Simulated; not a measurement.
**C4H7NOS: a torsion, relaxed point by point**

Wanted for C4H7NOS: a torsion, relaxed point by point.

Program: an electronic-structure code. Level of theory: the levels named in each step. These are calculated values, not measurements.

## 1. The structure to begin with

Bond lengths: C1–C2 1.487 Å, C2–C3 1.362 Å, C3–S4 1.721 Å, S4–C5 1.729 Å, C2–N6 1.363 Å, C5–N6 1.283 Å, C1–H8 1.088 Å, C1–H9 1.089 Å, C1–H10 1.086 Å, C3–H11 1.071 Å, C5–H12 1.072 Å, O7–H13 0.970 Å, O7–H14 0.958 Å. Angles (14 of 18 angles, heavy atoms first): C1–C2–C3 126.6°, C1–C2–N6 119.6°, C3–C2–N6 113.8°, C2–C3–S4 111.0°, C3–S4–C5 88.0°, S4–C5–N6 115.1°, C2–N6–C5 112.2°, C2–C1–H8 109.9°, C2–C1–H9 109.9°, C2–C1–H10 110.5°, C2–C3–H11 128.6°, S4–C3–H11 120.4°, S4–C5–H12 121.0°, N6–C5–H12 123.9°.

Structure file:

```xyz
14

C     1.3475   -1.6696    0.6127
C     0.6082   -0.5776   -0.0754
C     0.7722   -0.1723   -1.3648
S    -0.2940    1.1248   -1.7438
C    -0.8880    1.0294   -0.1224
N    -0.3417    0.1248    0.6045
O    -0.6428   -0.9482    3.2729
H     0.6451   -2.4029    1.0039
H     1.9019   -1.2664    1.4583
H     2.0354   -2.1548   -0.0735
H     1.4436   -0.5567   -2.1050
H    -1.6564    1.6913    0.2244
H    -0.4799   -0.5690    2.3951
H    -1.5111   -0.6429    3.5385
```

## 2. A rough first relaxation, PBE-D4/def2-SVP

This run stands in another session on the same molecule. It ended at:

```xyz
14

C     1.3877   -1.5583    0.7550
C     0.6158   -0.5184   -0.0033
C     0.6757   -0.2640   -1.3636
S    -0.3663    1.0496   -1.7875
C    -0.8316    1.1799   -0.1160
N    -0.2527    0.3145    0.6809
O    -0.7169   -1.0114    3.1812
H     0.8172   -1.8261    1.6683
H     2.3662   -1.1514    1.0910
H     1.5878   -2.4560    0.1393
H     1.2775   -0.7760   -2.1237
H    -1.5613    1.9340    0.2126
H    -0.5980   -0.3598    2.4444
H    -1.4610   -1.5466    2.8468
```

## 3. Relaxation, PBE0-D4/def2-TZVP

This run stands in another session on the same molecule. It ended at:

```xyz
14

C     1.2656   -1.7209    0.6037
C     0.5721   -0.6026   -0.0901
C     0.8371   -0.1342   -1.3428
S    -0.2120    1.1536   -1.7301
C    -0.9447    0.9956   -0.1965
N    -0.4478    0.0554    0.5464
O    -0.5106   -0.4649    3.3923
H     0.5875   -2.5682    0.7354
H     1.5852   -1.4093    1.6001
H     2.1325   -2.0587    0.0363
H     1.5854   -0.4800   -2.0385
H    -1.7532    1.6437    0.1135
H    -0.5926   -0.2516    2.4457
H    -1.1644   -1.1481    3.5500
```

## 4. Turn 0°, PBE0-D4/def2-TZVP

Input file input.yaml:

```yaml
crystal:
  periodic: [false, false, false]
  atoms:
    - { symbol: C, position_ang: [1.26564714, -1.72085765, 0.6038331] }
    - { symbol: C, position_ang: [0.57206144, -0.60262087, -0.09009087] }
    - { symbol: C, position_ang: [0.83705721, -0.13429091, -1.3428008] }
    - { symbol: S, position_ang: [-0.21202661, 1.15356522, -1.73007433] }
    - { symbol: C, position_ang: [-0.94463038, 0.99565671, -0.19636428] }
    - { symbol: "N", position_ang: [-0.44783414, 0.05543115, 0.54651426] }
    - { symbol: O, position_ang: [-0.51064075, -0.46502759, 3.3921622] }
    - { symbol: H, position_ang: [0.58752237, -2.56819099, 0.73554219] }
    - { symbol: H, position_ang: [1.58514306, -1.4091263, 1.60022004] }
    - { symbol: H, position_ang: [2.13259151, -2.05857108, 0.03649563] }
    - { symbol: H, position_ang: [1.58533187, -0.4801089, -2.03846879] }
    - { symbol: H, position_ang: [-1.75315476, 1.64373291, 0.11369845] }
    - { symbol: H, position_ang: [-0.59255859, -0.25137785, 2.4456405] }
    - { symbol: H, position_ang: [-1.16447323, -1.1482313, 3.54989322] }
basis:
  gaussian: { orbitals: def2-TZVP }
hamiltonian:
  xc: pbe0
  dispersion: d4
output:
  forces: true
```

Run with:

```bash
$ dft run input.yaml --threads 8 --pin off --max-ram 22528MiB --backend cpu --events-out ev --progress --plain --runs-dir out
```

Output (excerpt; [...] marks lines left out):

```text
Warning: RAYON_NUM_THREADS=8 ignored (pool sized by the plan → 8); use --threads N
[...]
Functional definition: PBE0
[...]
1605 factors; their error is unknown
[...]
mean field -18625.26906663 eV, -684.4660135380 hartree, gradient 2.5e-5 eV, S^2 0.000000; 0 other end points of the search recorded, 0 dependent functions left out
[...]
reference -18625.26909933 eV, -684.4660147397 hartree; 31, 31 occupied and 234, 234 virtual orbitals, 1605 factors
Total energy: -18625.56215012 eV, -684.4767841574 hartree
Atom 0 at     1.265647    -1.720858     0.603833 Å, force    -0.000393     0.000263     0.000438 eV/Å
Atom 1 at     0.572061    -0.602621    -0.090091 Å, force     0.001010    -0.000110     0.000321 eV/Å
[...]
Atom 6 at    -0.510641    -0.465028     3.392162 Å, force     0.000257    -0.000299     0.000361 eV/Å
Atom 7 at     0.587522    -2.568191     0.735542 Å, force     0.000275    -0.000308    -0.000405 eV/Å
Atom 8 at     1.585143    -1.409126     1.600220 Å, force    -0.000099    -0.000047     0.000149 eV/Å
Atom 9 at     2.132592    -2.058571     0.036496 Å, force     0.000053     0.000084     0.000204 eV/Å
Atom 10 at     1.585332    -0.480109    -2.038469 Å, force    -0.000196    -0.000138     0.000029 eV/Å
Atom 11 at    -1.753155     1.643733     0.113698 Å, force     0.000033    -0.000033     0.000151 eV/Å
Atom 12 at    -0.592559    -0.251378     2.445641 Å, force    -0.000329    -0.000096    -0.000112 eV/Å
Atom 13 at    -1.164473    -1.148231     3.549893 Å, force     0.000035     0.000149    -0.000535 eV/Å
Dipole moment:    -0.063782    -0.143853    -0.698555 e Å
```

Run time: 2.7 s. Hardware: 8 threads of Arm Neoverse V2, shared host; peak memory 0.88 GiB.

The dihedral of atoms 3, 2, 1, 8 is held, and an outer optimiser relaxed the rest on the program's forces (PBE0-D4/def2-TZVP); its steps aren't shown.

## 5. Turn 20°, PBE0-D4/def2-TZVP

Input file input.yaml:

```yaml
crystal:
  periodic: [false, false, false]
  atoms:
    - { symbol: C, position_ang: [1.2874477, -1.6987987, 0.62176637] }
    - { symbol: C, position_ang: [0.59321883, -0.57961504, -0.07381473] }
    - { symbol: C, position_ang: [0.84052762, -0.13239983, -1.33865763] }
    - { symbol: S, position_ang: [-0.2210669, 1.1400422, -1.73788578] }
    - { symbol: C, position_ang: [-0.93772003, 1.00531825, -0.19541436] }
    - { symbol: "N", position_ang: [-0.42592117, 0.08207471, 0.5596012] }
    - { symbol: O, position_ang: [-0.51838873, -0.49481548, 3.38851485] }
    - { symbol: H, position_ang: [0.7481984, -2.63852809, 0.47093355] }
    - { symbol: H, position_ang: [1.33027151, -1.50741808, 1.69471479] }
    - { symbol: H, position_ang: [2.29926905, -1.83228086, 0.23784846] }
    - { symbol: H, position_ang: [1.58499039, -0.48394767, -2.0356542] }
    - { symbol: H, position_ang: [-1.74697858, 1.65382998, 0.11155513] }
    - { symbol: H, position_ang: [-0.59626122, -0.24661345, 2.44969816] }
    - { symbol: H, position_ang: [-1.19326231, -1.16184608, 3.52592202] }
basis:
  gaussian: { orbitals: def2-TZVP }
hamiltonian:
  xc: pbe0
  dispersion: d4
output:
  forces: true
```

Run with:

```bash
$ dft run input.yaml --threads 8 --pin off --max-ram 22528MiB --backend cpu --events-out ev --progress --plain --runs-dir out
```

Output (excerpt; [...] marks lines left out):

```text
Warning: RAYON_NUM_THREADS=8 ignored (pool sized by the plan → 8); use --threads N
[...]
[... 1 set-up line as earlier in the session ...]
[...]
1605 factors; their error is unknown
[...]
mean field -18625.26123438 eV, -684.4657257078 hartree, gradient 2.9e-5 eV, S^2 0.000000; 0 other end points of the search recorded, 0 dependent functions left out
[...]
reference -18625.26126706 eV, -684.4657269090 hartree; 31, 31 occupied and 234, 234 virtual orbitals, 1605 factors
[...]
Atom 9 at     2.299269    -1.832281     0.237848 Å, force    -0.000287    -0.000260     0.000214 eV/Å
Atom 10 at     1.584990    -0.483948    -2.035654 Å, force     0.000220     0.000099    -0.000342 eV/Å
Atom 11 at    -1.746979     1.653830     0.111555 Å, force     0.000282     0.000082     0.000110 eV/Å
Atom 12 at    -0.596261    -0.246613     2.449698 Å, force     0.000905    -0.000178     0.000048 eV/Å
Atom 13 at    -1.193262    -1.161846     3.525922 Å, force    -0.000213    -0.000265     0.000377 eV/Å
Dipole moment:    -0.075322    -0.132085    -0.705252 e Å
```

Run time: 2.7 s. Hardware: 8 threads of Arm Neoverse V2, shared host; peak memory 0.88 GiB.

## 6. Turn 40°, PBE0-D4/def2-TZVP

Input file input.yaml:

```yaml
crystal:
  periodic: [false, false, false]
  atoms:
    - { symbol: C, position_ang: [1.36755933, -1.65111729, 0.63387417] }
    - { symbol: C, position_ang: [0.63449745, -0.55431657, -0.06240384] }
    - { symbol: C, position_ang: [0.83044859, -0.13821913, -1.34778613] }
    - { symbol: S, position_ang: [-0.24582674, 1.12373771, -1.73533257] }
    - { symbol: C, position_ang: [-0.90144127, 1.02840117, -0.16420665] }
    - { symbol: "N", position_ang: [-0.35922146, 0.12330947, 0.59287512] }
    - { symbol: O, position_ang: [-0.55844998, -0.5618653, 3.3901732] }
    - { symbol: H, position_ang: [1.05879333, -2.62904845, 0.25507307] }
    - { symbol: H, position_ang: [1.16252036, -1.61556086, 1.70383384] }
    - { symbol: H, position_ang: [2.44442112, -1.56519865, 0.47818358] }
    - { symbol: H, position_ang: [1.54618469, -0.50716725, -2.065743] }
    - { symbol: H, position_ang: [-1.69987607, 1.68285819, 0.1577968] }
    - { symbol: H, position_ang: [-0.58206253, -0.25523461, 2.46548602] }
    - { symbol: H, position_ang: [-1.29883368, -1.16581149, 3.47050038] }
basis:
  gaussian: { orbitals: def2-TZVP }
hamiltonian:
  xc: pbe0
  dispersion: d4
output:
  forces: true
```

Run with:

```bash
$ dft run input.yaml --threads 8 --pin off --max-ram 22528MiB --backend cpu --events-out ev --progress --plain --runs-dir out
```

Output (excerpt; [...] marks lines left out):

```text
Warning: RAYON_NUM_THREADS=8 ignored (pool sized by the plan → 8); use --threads N
[...]
[... 1 set-up line as earlier in the session ...]
[...]
1605 factors; their error is unknown
[...]
mean field -18625.24628353 eV, -684.4651762742 hartree, gradient 3.1e-5 eV, S^2 0.000000; 0 other end points of the search recorded, 0 dependent functions left out
[...]
reference -18625.24631650 eV, -684.4651774859 hartree; 31, 31 occupied and 234, 234 virtual orbitals, 1605 factors
[...]
Atom 9 at     2.444421    -1.565199     0.478184 Å, force    -0.000097    -0.000431     0.000109 eV/Å
Atom 10 at     1.546185    -0.507167    -2.065743 Å, force     0.000267     0.000381    -0.000097 eV/Å
Atom 11 at    -1.699876     1.682858     0.157797 Å, force     0.000085     0.000324    -0.000333 eV/Å
Atom 12 at    -0.582063    -0.255235     2.465486 Å, force     0.000145     0.000124     0.000313 eV/Å
Atom 13 at    -1.298834    -1.165811     3.470500 Å, force     0.000783    -0.000243     0.000563 eV/Å
Dipole moment:    -0.082637    -0.092645    -0.728601 e Å
```

Run time: 2.7 s. Hardware: 8 threads of Arm Neoverse V2, shared host; peak memory 0.88 GiB.

## 7. Turn 60°, PBE0-D4/def2-TZVP

Input file input.yaml:

```yaml
crystal:
  periodic: [false, false, false]
  atoms:
    - { symbol: C, position_ang: [1.45469458, -1.5820988, 0.66200431] }
    - { symbol: C, position_ang: [0.67043368, -0.52841469, -0.04578089] }
    - { symbol: C, position_ang: [0.81151887, -0.15460908, -1.35139446] }
    - { symbol: S, position_ang: [-0.27096579, 1.10431637, -1.73051061] }
    - { symbol: C, position_ang: [-0.8549053, 1.06584459, -0.12907108] }
    - { symbol: "N", position_ang: [-0.28632947, 0.17997526, 0.63156962] }
    - { symbol: O, position_ang: [-0.60211163, -0.65516044, 3.37829368] }
    - { symbol: H, position_ang: [1.4337163, -2.5262578, 0.11420131] }
    - { symbol: H, position_ang: [1.04205215, -1.74405541, 1.65783283] }
    - { symbol: H, position_ang: [2.4999219, -1.28385888, 0.77322059] }
    - { symbol: H, position_ang: [1.48971418, -0.55411478, -2.08920165] }
    - { symbol: H, position_ang: [-1.63648203, 1.73410294, 0.20569741] }
    - { symbol: H, position_ang: [-0.56346304, -0.2748741, 2.48191603] }
    - { symbol: H, position_ang: [-1.41366008, -1.16548283, 3.39654081] }
basis:
  gaussian: { orbitals: def2-TZVP }
hamiltonian:
  xc: pbe0
  dispersion: d4
output:
  forces: true
```

Run with:

```bash
$ dft run input.yaml --threads 8 --pin off --max-ram 22528MiB --backend cpu --events-out ev --progress --plain --runs-dir out
```

Output (excerpt; [...] marks lines left out):

```text
Warning: RAYON_NUM_THREADS=8 ignored (pool sized by the plan → 8); use --threads N
[...]
[... 1 set-up line as earlier in the session ...]
[...]
1605 factors; their error is unknown
[...]
mean field -18625.24255135 eV, -684.4650391193 hartree, gradient 3.1e-5 eV, S^2 0.000000; 0 other end points of the search recorded, 0 dependent functions left out
[...]
reference -18625.24258425 eV, -684.4650403284 hartree; 31, 31 occupied and 234, 234 virtual orbitals, 1605 factors
[...]
Atom 9 at     2.499922    -1.283859     0.773221 Å, force     0.000260    -0.000002    -0.000113 eV/Å
Atom 10 at     1.489714    -0.554115    -2.089202 Å, force     0.000007     0.000014    -0.000009 eV/Å
Atom 11 at    -1.636482     1.734103     0.205697 Å, force     0.000088     0.000169    -0.000128 eV/Å
Atom 12 at    -0.563463    -0.274874     2.481916 Å, force     0.000094    -0.000345     0.000264 eV/Å
Atom 13 at    -1.413660    -1.165483     3.396541 Å, force     0.000285    -0.000484     0.000345 eV/Å
Dipole moment:    -0.087900    -0.035793    -0.740697 e Å
```

Wall time 2.7 s (8 threads of Arm Neoverse V2, shared host); peak memory 0.88 GiB.

## 8. Turn 80°, PBE0-D4/def2-TZVP

Input file input.yaml:

```yaml
crystal:
  periodic: [false, false, false]
  atoms:
    - { symbol: C, position_ang: [1.51445194, -1.51541531, 0.69818023] }
    - { symbol: C, position_ang: [0.6978623, -0.50117709, -0.02590348] }
    - { symbol: C, position_ang: [0.80115057, -0.16960269, -1.34554825] }
    - { symbol: S, position_ang: [-0.29085072, 1.08014114, -1.7327838] }
    - { symbol: C, position_ang: [-0.82633403, 1.09297182, -0.11306046] }
    - { symbol: "N", position_ang: [-0.2372968, 0.23074513, 0.65794918] }
    - { symbol: O, position_ang: [-0.6260282, -0.74706901, 3.35115705] }
    - { symbol: H, position_ang: [1.79073913, -2.34227452, 0.04312905] }
    - { symbol: H, position_ang: [0.9567279, -1.90474859, 1.55076029] }
    - { symbol: H, position_ang: [2.43153617, -1.06569071, 1.08834225] }
    - { symbol: H, position_ang: [1.45615059, -0.59501314, -2.08966128] }
    - { symbol: H, position_ang: [-1.59924467, 1.7712267, 0.2220733] }
    - { symbol: H, position_ang: [-0.54929525, -0.30464144, 2.48664096] }
    - { symbol: H, position_ang: [-1.49820033, -1.14531772, 3.34994132] }
basis:
  gaussian: { orbitals: def2-TZVP }
hamiltonian:
  xc: pbe0
  dispersion: d4
output:
  forces: true
```

Run with:

```bash
$ dft run input.yaml --threads 8 --pin off --max-ram 22528MiB --backend cpu --events-out ev --progress --plain --runs-dir out
```

Output (excerpt; [...] marks lines left out):

```text
Warning: RAYON_NUM_THREADS=8 ignored (pool sized by the plan → 8); use --threads N
[...]
[... 1 set-up line as earlier in the session ...]
[...]
1605 factors; their error is unknown
[...]
mean field -18625.25391218 eV, -684.4654566221 hartree, gradient 3.0e-5 eV, S^2 0.000000; 0 other end points of the search recorded, 0 dependent functions left out
[...]
reference -18625.25394482 eV, -684.4654578217 hartree; 31, 31 occupied and 234, 234 virtual orbitals, 1605 factors
[...]
Atom 9 at     2.431536    -1.065691     1.088342 Å, force     0.000253     0.000035     0.000045 eV/Å
Atom 10 at     1.456151    -0.595013    -2.089661 Å, force     0.000198     0.000001     0.000071 eV/Å
Atom 11 at    -1.599245     1.771227     0.222073 Å, force     0.000106    -0.000038     0.000068 eV/Å
Atom 12 at    -0.549295    -0.304641     2.486641 Å, force    -0.000112    -0.000177     0.000359 eV/Å
Atom 13 at    -1.498200    -1.145318     3.349941 Å, force     0.000189    -0.000092     0.000853 eV/Å
Dipole moment:    -0.098316     0.020770    -0.728448 e Å
```

Wall time 2.7 s (8 threads of Arm Neoverse V2, shared host); peak memory 0.88 GiB.

(Part 1 of 3 ends here.)
